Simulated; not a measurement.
# Sc3Pd: one candidate structure, part 2 of 2

Aim: relax Sc3Pd from this start, TiAl3 (D0_22) type (I4/mmm, No. 139), and see where it ends.

DFT PBE, scalar-relativistic, plane waves, PAW. Earlier steps stand in the parts before.

**4. Relaxing cell and atoms (candidate A)**

Contents of input.yaml:

```yaml
crystal:
  lattice:
    - [-2.0479230752, 2.0479230752, 4.9537634845]
    - [2.0479230752, -2.0479230752, 4.9537634845]
    - [2.0479230752, 2.0479230752, -4.9537634845]
  atoms:
    - { symbol: Sc, position: [0.5, 0.5, 0.0] }
    - { symbol: Sc, position: [0.25, 0.75, 0.5] }
    - { symbol: Sc, position: [0.75, 0.25, 0.5] }
    - { symbol: Pd, position: [0.0, 0.0, 0.0] }
basis:
  ecutwfc: 420
kpoints:
  mp_grid: { grid: [16, 16, 16] }
hamiltonian:
  xc: pbe
scf:
  occupations: { method: gaussian, width: 0.1 }
output:
  forces: true
  stress: true
  eigenvalues: true
relax:
  adjacent_minimum: "off"
  f_tol: 0.01
  max_steps: 80
  cell: { stress_tol: 0.05 }
```

The run is started by

```console
$ dft run input.yaml --threads 1 --pin off --max-ram 2560MiB --backend cpu --events-out ev --progress --plain --runs-dir out
```

Output:

```text
Warning: RAYON_NUM_THREADS=1 ignored (pool sized by the plan → 1); use --threads N
Engine: dft, x86_64-unknown-linux-gnu
Pseudopotentials: kind: paw
Pseudopotential: Sc, paw, valence charge 11, recommended cutoff 420 eV (normal), Sc.paw
Pseudopotential: Pd, paw, valence charge 18, recommended cutoff 420 eV (normal), Pd.paw
Functional definition: PBE
  parameter kappa = 0.804
  parameter beta = 0.06672455060314922
  exchange = pbe_x(kappa = kappa, mu = beta*pi^2/3)
  correlation = pbe_c(beta = beta)
Crystal: 4 atoms, lattice volume = 83.104 Å³
Basis set: ecut = 420 eV, 1653 PW (Γ), exchange–correlation on 80×80×80 points (8 copies of the dense FFT grid, shifted against one another)
Bands: 31, of which v1, the nominal top of the filled ones, is band 26 counted from 1 (25 counted from 0)
Symmetry: 16 space group operations
Space group: I4/mmm (ITA 139), of the structure as read, at distance tolerance 4.4e-5 Å
k-points: 349 of 4096
Non-local potential: Sc, projectors of the file, l = 0: 3, l = 1: 2, l = 2: 3, l = 3: 1
Non-local potential: Pd, projectors of the file, l = 0: 2, l = 1: 2, l = 2: 2, l = 3: 1
PAW form: soft (Blöchl's): semilocal exchange-correlation on the pseudo side does not see the compensation charge
PAW one-centre angular grid: Sc, 590 points (default); XC on 64 Gauss nodes
PAW one-centre angular grid: Pd, 590 points (default); XC on 64 Gauss nodes
Initial density: superposition of atomic densities (neutral atoms: chi_scale 0, normalization atom), corrected by the library's trained network
Initial wavefunctions: pseudopotential atomic-orbital guess
Functional: x = pbe(κ = 0.804, μ = 0.2195149727645171), c = pbe(β = 0.06672455060314922)
SCF iter   1: F=—  HF=-13381.420366 eV  |F-HF|=—  |Δ(HF+E_count)|=         —  Δρ=8.44e-3  dr2=8.57e-2  ethr=1.77e-3  ⟨swp⟩=4.0  Hψ=37041  notcnv=0
preconditioner: auto → Kerker (q_TF=auto, 2.515 Å⁻¹)  [metal: Δε(μ)=0.001 eV  Ē_g=3.350 eV  σ=0.100 eV  W_gap=0.01  n_scr=30 (ndim 8)  ℏωp=17.8 eV  f_vac=0.000  D(μ)=5.45/eV (n_scr^D=52)]
SCF iter   2: F=—  HF=-13381.412154 eV  |F-HF|=—  |Δ(HF+E_count)|=   8.21e-3  Δρ=3.92e-3  dr2=1.72e-2  ethr=1.68e-4  ⟨swp⟩=1.0  Hψ=13611  notcnv=0
SCF iter   3: F=—  HF=-13381.410460 eV  |F-HF|=—  |Δ(HF+E_count)|=   1.69e-3  Δρ=8.40e-4  dr2=6.88e-4  ethr=3.38e-5  ⟨swp⟩=2.0  Hψ=11848  notcnv=0
SCF iter   4: F=—  HF=-13381.410432 eV  |F-HF|=—  |Δ(HF+E_count)|=   2.88e-5  Δρ=1.46e-4  dr2=2.01e-5  ethr=1.35e-6  ⟨swp⟩=2.0  Hψ=11962  notcnv=0
SCF iter   5: F=—  HF=-13381.410434 eV  |F-HF|=—  |Δ(HF+E_count)|=   2.35e-6  Δρ=3.19e-5  dr2=8.17e-7  ethr=3.93e-8  ⟨swp⟩=2.1  Hψ=14416  notcnv=0
SCF iter   6: F=-13381.410434 eV  HF=-13381.410434 eV  |F-HF|=2.83e-8  |Δ(HF+E_count)|=   6.74e-8  Δρ=1.03e-5  dr2=8.83e-8  ethr=1.96e-10  ⟨swp⟩=6.0  Hψ=40258  notcnv=0
SCF 1 converged in 6 iterations: F = -13381.410434 eV  dr2 = 8.83e-8
relax step   1: F+E_penalty+E_count = -13381.41043410 eV  Δ(F+E_penalty+E_count) = +0.000e0 eV  max|allowed force component| = 1.301e-18 eV/Å  Δτ_max = 0.0000 Å  P = -0.032 GPa  Ω = 83.104 Å³  (6 SCF iters, dr2 threshold 1.00e-7 eV, accepted)
Crystal: 4 atoms, lattice volume = 83.180 Å³
Initial density: handed on by an earlier stage of this run
Initial wavefunctions: those handed on with the density
iter 1 solved again at ethr=2.41e-6 eV; its pass at ethr=3.10e-3 eV (dr2=1.23e-3 eV) is discarded
SCF iter   1: F=—  HF=-13381.412203 eV  |F-HF|=—  |Δ(HF+E_count)|=         —  Δρ=8.74e-4  dr2=1.02e-3  ethr=2.41e-6  ⟨swp⟩=2.1  Hψ=61105  notcnv=0
preconditioner: auto → Kerker (q_TF=auto, 2.515 Å⁻¹)  [metal: Δε(μ)=0.001 eV  Ē_g=3.342 eV  σ=0.100 eV  W_gap=0.01  n_scr=30 (ndim 8)  ℏωp=17.7 eV  f_vac=0.000  D(μ)=5.77/eV (n_scr^D=76)]
SCF iter   2: F=—  HF=-13381.412081 eV  |F-HF|=—  |Δ(HF+E_count)|=   1.22e-4  Δρ=3.93e-4  dr2=1.91e-4  ethr=1.99e-6  ⟨swp⟩=1.3  Hψ=10936  notcnv=0
SCF iter   3: F=—  HF=-13381.412055 eV  |F-HF|=—  |Δ(HF+E_count)|=   2.59e-5  Δρ=1.07e-4  dr2=9.87e-6  ethr=3.74e-7  ⟨swp⟩=1.6  Hψ=11149  notcnv=0
SCF iter   4: F=—  HF=-13381.412054 eV  |F-HF|=—  |Δ(HF+E_count)|=   9.90e-7  Δρ=3.84e-5  dr2=1.37e-6  ethr=1.93e-8  ⟨swp⟩=2.0  Hψ=13874  notcnv=0
iter 5 did not close the SCF: its close was put off for the readings that it lacked (scf_convergence_deferred on its scf_iter line)
SCF iter   5: F=-13381.412054 eV  HF=-13381.412054 eV  |F-HF|=3.56e-8  |Δ(HF+E_count)|=   1.55e-7  Δρ=8.02e-6  dr2=7.33e-8  ethr=2.69e-9  ⟨swp⟩=2.0  Hψ=17233  notcnv=0
SCF iter   6: F=-13381.412054 eV  HF=-13381.412054 eV  |F-HF|=1.30e-9  |Δ(HF+E_count)|=   6.13e-9  Δρ=1.72e-6  dr2=2.42e-9  ethr=1.44e-10  ⟨swp⟩=2.0  Hψ=29774  notcnv=0
SCF 2 converged in 6 iterations: F = -13381.412054 eV  dr2 = 2.42e-9
relax step   2: F+E_penalty+E_count = -13381.41205414 eV  Δ(F+E_penalty+E_count) = -1.620e-3 eV  max|allowed force component| = 6.939e-18 eV/Å  Δτ_max = 0.0000 Å  P = -0.115 GPa  Ω = 83.180 Å³  energy of the carried Pulay correction = -1.471e-5 eV  (6 SCF iters, dr2 threshold 4.00e-7 eV, accepted)
Crystal: 4 atoms, lattice volume = 82.897 Å³
Basis set: ecut = 420 eV, 1637 PW (Γ), exchange–correlation on 80×80×80 points (8 copies of the dense FFT grid, shifted against one another)
iter 1 solved again at ethr=6.27e-6 eV; its pass at ethr=3.10e-3 eV (dr2=3.20e-3 eV) is discarded
SCF iter   1: F=—  HF=-13381.412514 eV  |F-HF|=—  |Δ(HF+E_count)|=         —  Δρ=1.24e-3  dr2=3.32e-3  ethr=6.27e-6  ⟨swp⟩=1.0  Hψ=45735  notcnv=0
preconditioner: auto → Kerker (q_TF=auto, 2.516 Å⁻¹)  [metal: Δε(μ)=0.003 eV  Ē_g=3.339 eV  σ=0.100 eV  W_gap=0.02  n_scr=22 (ndim 8)  ℏωp=17.8 eV  f_vac=0.000  D(μ)=5.73/eV (n_scr^D=76)]
SCF iter   2: F=—  HF=-13381.412205 eV  |F-HF|=—  |Δ(HF+E_count)|=   3.10e-4  Δρ=4.50e-4  dr2=6.02e-4  ethr=6.27e-6  ⟨swp⟩=1.4  Hψ=10959  notcnv=0
SCF iter   3: F=—  HF=-13381.412126 eV  |F-HF|=—  |Δ(HF+E_count)|=   7.82e-5  Δρ=1.21e-4  dr2=3.19e-5  ethr=1.18e-6  ⟨swp⟩=1.7  Hψ=11278  notcnv=0
SCF iter   4: F=—  HF=-13381.412126 eV  |F-HF|=—  |Δ(HF+E_count)|=   5.06e-7  Δρ=2.75e-5  dr2=5.24e-7  ethr=6.25e-8  ⟨swp⟩=2.0  Hψ=13998  notcnv=0
iter 5 did not close the SCF: its close was put off for the readings that it lacked (scf_convergence_deferred on its scf_iter line)
SCF iter   5: F=-13381.412126 eV  HF=-13381.412126 eV  |F-HF|=1.21e-8  |Δ(HF+E_count)|=   1.82e-8  Δρ=6.19e-6  dr2=3.81e-8  ethr=1.03e-9  ⟨swp⟩=2.0  Hψ=13905  notcnv=0
SCF iter   6: F=-13381.412126 eV  HF=-13381.412126 eV  |F-HF|=1.62e-10  |Δ(HF+E_count)|=   2.96e-9  Δρ=1.33e-6  dr2=1.20e-9  ethr=7.48e-11  ⟨swp⟩=2.0  Hψ=32741  notcnv=0
SCF 3 converged in 6 iterations: F = -13381.412126 eV  dr2 = 1.20e-9
relax step   3: F+E_penalty+E_count = -13381.41212594 eV  Δ(F+E_penalty+E_count) = -7.180e-5 eV  max|allowed force component| = 1.735e-18 eV/Å  Δτ_max = 0.0000 Å  P = +0.126 GPa  Ω = 82.897 Å³  energy of the carried Pulay correction = +4.420e-5 eV  (6 SCF iters, dr2 threshold 5.38e-8 eV, accepted)
Crystal: 4 atoms, lattice volume = 83.041 Å³
iter 1 solved again at ethr=1.49e-6 eV; its pass at ethr=3.10e-3 eV (dr2=7.61e-4 eV) is discarded
SCF iter   1: F=—  HF=-13381.412248 eV  |F-HF|=—  |Δ(HF+E_count)|=         —  Δρ=6.15e-4  dr2=7.95e-4  ethr=1.49e-6  ⟨swp⟩=1.0  Hψ=45555  notcnv=0
preconditioner: auto → Kerker (q_TF=auto, 2.515 Å⁻¹)  [metal: Δε(μ)=0.001 eV  Ē_g=3.355 eV  σ=0.100 eV  W_gap=0.00  n_scr=22 (ndim 8)  ℏωp=17.8 eV  f_vac=0.000  D(μ)=5.76/eV (n_scr^D=76)]
SCF iter   2: F=—  HF=-13381.412175 eV  |F-HF|=—  |Δ(HF+E_count)|=   7.31e-5  Δρ=2.19e-4  dr2=1.39e-4  ethr=1.49e-6  ⟨swp⟩=1.6  Hψ=11027  notcnv=0
SCF iter   3: F=—  HF=-13381.412157 eV  |F-HF|=—  |Δ(HF+E_count)|=   1.77e-5  Δρ=6.02e-5  dr2=7.85e-6  ethr=2.73e-7  ⟨swp⟩=1.8  Hψ=11311  notcnv=0
SCF iter   4: F=—  HF=-13381.412155 eV  |F-HF|=—  |Δ(HF+E_count)|=   2.27e-6  Δρ=1.33e-5  dr2=1.18e-7  ethr=1.54e-8  ⟨swp⟩=2.0  Hψ=13985  notcnv=0
iter 5 did not close the SCF: its close was put off for the readings that it lacked (scf_convergence_deferred on its scf_iter line)
SCF iter   5: F=-13381.412155 eV  HF=-13381.412155 eV  |F-HF|=2.48e-9  |Δ(HF+E_count)|=  7.46e-10  Δρ=2.89e-6  dr2=8.31e-9  ethr=2.31e-10  ⟨swp⟩=2.7  Hψ=18517  notcnv=0
SCF iter   6: F=-13381.412155 eV  HF=-13381.412155 eV  |F-HF|=4.00e-11  |Δ(HF+E_count)|=  6.66e-10  Δρ=6.06e-7  dr2=2.54e-10  ethr=1.63e-11  ⟨swp⟩=1.9  Hψ=28022  notcnv=0
SCF 4 converged in 6 iterations: F = -13381.412155 eV  dr2 = 2.54e-10
relax step   4: F+E_penalty+E_count = -13381.41215515 eV  Δ(F+E_penalty+E_count) = -2.920e-5 eV  max|allowed force component| = 1.952e-18 eV/Å  Δτ_max = 0.0000 Å  P = +0.002 GPa  Ω = 83.041 Å³  energy of the carried Pulay correction = +1.430e-5 eV  (6 SCF iters, dr2 threshold 4.49e-8 eV, accepted)
Initial wavefunctions: pseudopotential atomic-orbital guess (no wavefunctions were taken with the density)
iter 1 solved again at ethr=2.09e-7 eV; its pass at ethr=3.10e-3 eV (dr2=1.07e-4 eV) is discarded
SCF iter   1: F=—  HF=-13381.412121 eV  |F-HF|=—  |Δ(HF+E_count)|=         —  Δρ=6.01e-5  dr2=8.28e-8  ethr=2.09e-7  ⟨swp⟩=3.0  Hψ=61561  notcnv=0
preconditioner: auto → Kerker (q_TF=auto, 2.515 Å⁻¹)  [metal: Δε(μ)=0.003 eV  Ē_g=3.348 eV  σ=0.100 eV  W_gap=0.02  n_scr=22 (ndim 8)  ℏωp=17.8 eV  f_vac=0.000  D(μ)=5.75/eV (n_scr^D=76)]
SCF iter   2: F=—  HF=-13381.412133 eV  |F-HF|=—  |Δ(HF+E_count)|=   1.24e-5  Δρ=3.05e-5  dr2=2.03e-8  ethr=1.62e-10  ⟨swp⟩=2.0  Hψ=18396  notcnv=0
SCF iter   3: F=—  HF=-13381.412136 eV  |F-HF|=—  |Δ(HF+E_count)|=   2.95e-6  Δρ=1.29e-6  dr2=5.51e-10  ethr=3.98e-11  ⟨swp⟩=2.7  Hψ=19591  notcnv=0
SCF iter   4: F=—  HF=-13381.412136 eV  |F-HF|=—  |Δ(HF+E_count)|=   3.41e-9  Δρ=3.17e-7  dr2=5.22e-11  ethr=1.08e-12  ⟨swp⟩=1.6  Hψ=11535  notcnv=0
iter 5 did not close the SCF: its close was put off for the readings that it lacked (scf_convergence_deferred on its scf_iter line)
SCF iter   5: F=-13381.412136 eV  HF=-13381.412136 eV  |F-HF|=3.64e-12  |Δ(HF+E_count)|=  9.82e-11  Δρ=6.96e-8  dr2=3.92e-12  ethr=1.00e-12  ⟨swp⟩=1.0  Hψ=10819  notcnv=0
iter 6 did not close the SCF: its close was put off for the readings that it lacked (scf_convergence_deferred on its scf_iter line)
SCF iter   6: F=-13381.412136 eV  HF=-13381.412136 eV  |F-HF|=1.82e-12  |Δ(HF+E_count)|=    0.00e0  Δρ=2.28e-8  dr2=4.68e-13  ethr=1.00e-12  ⟨swp⟩=1.0  Hψ=10819  notcnv=0
iter 7 did not close the SCF: its close was put off for the readings that it lacked (scf_convergence_deferred on its scf_iter line)
SCF iter   7: F=-13381.412136 eV  HF=-13381.412136 eV  |F-HF|=3.64e-12  |Δ(HF+E_count)|=    0.00e0  Δρ=4.88e-9  dr2=2.27e-14  ethr=1.00e-12  ⟨swp⟩=1.0  Hψ=10819  notcnv=0
iter 8 did not close the SCF: its close was put off for the readings that it lacked (scf_convergence_deferred on its scf_iter line)
SCF iter   8: F=-13381.412136 eV  HF=-13381.412136 eV  |F-HF|=0.00e0  |Δ(HF+E_count)|=    0.00e0  Δρ=1.13e-9  dr2=1.43e-15  ethr=1.00e-12  ⟨swp⟩=1.0  Hψ=10819  notcnv=0
SCF iter   9: F=-13381.412136 eV  HF=-13381.412136 eV  |F-HF|=1.82e-12  |Δ(HF+E_count)|=  1.82e-12  Δρ=2.72e-10  dr2=7.55e-17  ethr=1.00e-12  ⟨swp⟩=1.0  Hψ=23038  notcnv=0
SCF 5 converged in 9 iterations: F = -13381.412136 eV  dr2 = 7.55e-17
relax step   5: F+E_penalty+E_count = -13381.41213608 eV  Δ(F+E_penalty+E_count) = +1.907e-5 eV  max|allowed force component| = 2.958e-31 eV/Å  Δτ_max = 0.0000 Å  P = +0.002 GPa  Ω = 83.041 Å³  stress off target by 3.02e-3 GPa  SCF on the basis re-selected at this cell (its energy is not comparable with the rows above)  (9 SCF iters)
basis re-selected at this cell: Δ(F+E_penalty+E_count) = +1.907e-5 eV, ΔP = -0.000 GPa vs the last step (what re-selecting the basis moved, of the pressure what is left beyond the Pulay correction that the steps carried, after the strain that the cell walked since its last selection, with what the two solves' SCF thresholds leave and, on support functions, any second-order correction that the steps lacked; it is no measure of the basis error at this ecutwfc). This SCF's stress stands 3.02e-3 GPa from its target on what of the cell is left free (relax.cell.stress_tol is 5.00e-2 GPa) and its largest allowed force component is 2.96e-31 eV/Å (relax.f_tol is 1.00e-2 eV/Å): within both
SCF converged after 9 iterations
Free energy (F): -13381.412136 eV
Harris-Foulkes:  -13381.412136 eV  (|F-HF|=1.82e-12)
Internal energy: -13381.383365 eV  (E = F + TS)
E sigma→0 (E₀):  -13381.397750 eV
Entropy (-TS):   -0.028772 eV (-7.193 meV/atom)
Fermi energy:    12.027418 eV
--- Per-component energies (eV) ---
  E_band       = -703.520372
  E_kinetic    = 1297.956924
  E_local      = -4809.709657  (includes V_loc(G=0)·N_el)
  E_nonlocal   = 465.609612
  E_hartree    = 1810.574792
  E_xc         = -482.772001
  E_vxc        = -600.492267  (∫ρ·V_xc dr)
  E_paw        = -6616.645299  (= ΣΔE_a)
  E_vpaw       = -678.034806  (= ΣTr[D̂ρ^β])
  E_aug_tail   = 0.000239  (compensation charges beyond the density's cutoff)
  E_ewald      = -5046.397974
  E_smearing   = -0.028772  (= −TS)
  E_closure    = 0.000000  (closes the sum)
  Σ components = -13381.412136   (vs F -13381.412136, Δ=0.00e0)
--- Forces (eV/Å), atoms counted from 1 ---
  atom   1  Sc    -0.00000000     0.00000000     0.00000000
  atom   2  Sc     0.00000000     0.00000000     0.00000000
  atom   3  Sc     0.00000000     0.00000000     0.00000000
  atom   4  Pd    -0.00000000     0.00000000     0.00000000
  max |Σ_I F_I| component: 4.07e-31 eV/Å
--- Stress (GPa, compression-positive) ---
        0.003018       0.000000       0.000000
        0.000000       0.003018       0.000000
        0.000000       0.000000       0.000664
  P = ⅓ Tr σ = 0.0022 GPa (0.022 kbar)
--- Band table (eV; the first three rows and the last of 349) ---
  k-point 0: bands = ["-72.5772", "-38.3175", "-38.3175", "-38.2204", "-37.5323", "-37.3519", "-37.1918", "-16.2346", "-16.2346", "-16.2113", "-16.1853", "-16.1853", "-15.8182", "-15.8014", "-15.6793", "-15.6793", "6.2738", "8.3795", "8.5106", "8.6867", "9.1848", "9.1848", "10.5786", "11.3106", "11.9695", "12.3712", "12.3712", "12.5629", "13.5557", "13.5557", "13.9257"]
  k-point 1: bands = ["-72.5772", "-38.3180", "-38.3176", "-38.2204", "-37.5313", "-37.3491", "-37.1949", "-16.2488", "-16.2122", "-16.1968", "-16.1875", "-16.1868", "-15.8191", "-15.8027", "-15.7050", "-15.6772", "6.3601", "8.4201", "8.5521", "8.7134", "9.1605", "9.1895", "10.6382", "11.2975", "12.0100", "12.2910", "12.4086", "12.4792", "13.4900", "13.5357", "13.8905"]
  k-point 2: bands = ["-72.5771", "-38.3192", "-38.3177", "-38.2204", "-37.5290", "-37.3408", "-37.2038", "-16.2717", "-16.1937", "-16.1907", "-16.1728", "-16.1481", "-15.8219", "-15.8061", "-15.7776", "-15.6713", "6.6126", "8.5378", "8.6428", "8.8067", "9.0899", "9.1962", "10.8102", "11.2206", "12.0777", "12.1812", "12.3037", "12.5024", "13.3367", "13.4370", "13.8141"]
  k-point 348: bands = ["-72.5772", "-38.3175", "-38.3175", "-38.2214", "-37.5262", "-37.3570", "-37.1918", "-16.2854", "-16.2854", "-16.1304", "-16.1304", "-16.0784", "-15.9589", "-15.7996", "-15.6825", "-15.6825", "7.5242", "8.1953", "8.2366", "8.7360", "8.9494", "8.9494", "9.0071", "10.5915", "11.8829", "12.6755", "12.6755", "12.7953", "13.4331", "14.6678", "15.2570"]
--- Relaxed structure (4 steps of the walk, 4 accepted, 1 SCFs on fresh bases) ---
  F+E_penalty+E_count = -13381.41213608 eV   max|allowed force component| = 2.958e-31 eV/Å   (the final SCF, on the basis selected at the relaxed cell)
  cell:  # Å, volume = 83.0411 Å³
    - [-2.039200715181101, 2.039200715181101, 4.992440959556602]
    - [2.039200715181101, -2.039200715181101, 4.992440959556602]
    - [2.039200715181101, 2.039200715181101, -4.992440959556602]
  atoms:
    - { symbol: Sc, position: [0.5, 0.5, -3.348809587662875e-35] }
    - { symbol: Sc, position: [0.25, 0.75, 0.5] }
    - { symbol: Sc, position: [0.75, 0.25, 0.5] }
    - { symbol: Pd, position: [-4.421604698389846e-36, 3.121190623898796e-35, 3.8939712983113895e-35] }
```

It took 2 min on 1 thread of Intel Xeon 6975P-C (Granite Rapids), shared host; peak memory 0.93 GiB.

Step by step:

| step | energy from step 1 (eV/cell) | largest force component (eV/Å) | pressure (GPa) | volume (Å³) |
| --- | --- | --- | --- | --- |
| 1 | 0.0000 | 0.0000 | -0.03 | 83.10 |
| 2 | -0.0016 | 0.0000 | -0.12 | 83.18 |
| 3 | -0.0017 | 0.0000 | 0.13 | 82.90 |
| 4 | -0.0017 | 0.0000 | 0.00 | 83.04 |
| 5 | -0.0017 | 0.0000 | 0.00 | 83.04 |

Step 1 is the start. Step 5 repeats the geometry before it on a plane-wave basis chosen anew for that cell, so its energy need not be comparable with the rows above.

Lengths and angles in the start's conventional setting:

|  | before | after | change |
| --- | --- | --- | --- |
| a (Å) | 4.096 | 4.078 | -0.4 % |
| b (Å) | 4.096 | 4.078 | -0.4 % |
| c (Å) | 9.908 | 9.985 | +0.8 % |
| volume (Å³/atom) | 20.78 | 20.76 | -0.1 % |
| shortest distance (Å) | 2.896 | 2.884 | -0.4 % |
| space group (0.01 Å) | I4/mmm | I4/mmm | same |

The run keeps the 16 symmetry operations of the start, so it could not have lowered the symmetry.

**5. Variant: mixing.algorithm msr1, mixing.beta 0.7**

Contents of input.yaml:

```yaml
crystal:
  lattice:
    - [-2.0392007152, 2.0392007152, 4.9924409596]
    - [2.0392007152, -2.0392007152, 4.9924409596]
    - [2.0392007152, 2.0392007152, -4.9924409596]
  atoms:
    - { symbol: Sc, position: [0.5, 0.5, 0.0] }
    - { symbol: Sc, position: [0.25, 0.75, 0.5] }
    - { symbol: Sc, position: [0.75, 0.25, 0.5] }
    - { symbol: Pd, position: [0.0, 0.0, 0.0] }
basis:
  ecutwfc: 420
kpoints:
  mp_grid: { grid: [16, 16, 16] }
hamiltonian:
  xc: pbe
scf:
  occupations: { method: gaussian, width: 0.1 }
  mixing: { algorithm: msr1, beta: 0.7 }
output:
  forces: true
  eigenvalues: true
  stress: true
```

The run is started by

```console
$ dft run input.yaml --threads 1 --pin off --max-ram 2560MiB --backend cpu --events-out ev --progress --plain --runs-dir out
```

Output, cut to the lines that bear on the results:

```text
Warning: RAYON_NUM_THREADS=1 ignored (pool sized by the plan → 1); use --threads N
[...]
[... 4 set-up lines as earlier in the session ...]
[...]
Crystal: 4 atoms, lattice volume = 83.041 Å³
[...]
--- Forces (eV/Å), atoms counted from 1 ---
  atom   1  Sc     0.00000000    -0.00000000     0.00000000
  atom   2  Sc     0.00000000     0.00000000     0.00000000
  atom   3  Sc    -0.00000000     0.00000000     0.00000000
  atom   4  Pd     0.00000000     0.00000000     0.00000000
[...]
--- Stress (GPa, compression-positive) ---
        0.003133       0.000000       0.000000
        0.000000       0.003133       0.000000
        0.000000       0.000000       0.000650
  P = ⅓ Tr σ = 0.0023 GPa (0.023 kbar)
--- Band table (eV; the first three rows and the last of 349) ---
[...]
```

It took 24 s on 1 thread of Intel Xeon 6975P-C (Granite Rapids), shared host; peak memory 0.87 GiB.

```csv
run,ending,energy change,pressure (GPa),gap (eV),force (eV/Å),cycles,time
step 4,converged,0,0.0,0.00,0.00,-,2 min
variant,converged,0.0 meV/atom,0.0,0.00,0.00,8,24 s
```

The changed mixing doesn't alter the result here (within 0.5 meV/atom).

**6. Results**

This closing draws on all 2 parts.

Formation energies count from the elements, computed with the same settings in runs not shown here.

Rows marked E are candidates relaxed earlier by the same steps.

| candidate | start | space group at the end | atoms | volume (Å³/atom) | energy above the lowest (meV/atom) | gap on the mesh (eV) | formation energy (eV/atom) |
| --- | --- | --- | --- | --- | --- | --- | --- |
| A | TiAl3 (D0_22) type (I4/mmm, No. 139) | I4/mmm | 4 | 20.76 | 0.0 | 0.00 | -0.279 |
| E1 | BiF3 (D0_3) type (Fm-3m, No. 225) | Fm-3m | 4 | 20.59 | 44.3 | 0.00 | -0.235 |

What this shows: The lowest is A, in I4/mmm; E1 follows 44 meV/atom higher. Other structures, not tried here, may lie lower. With -0.28 eV/atom the lowest lies under the elements, which doesn't yet make it stable against other compounds of them.
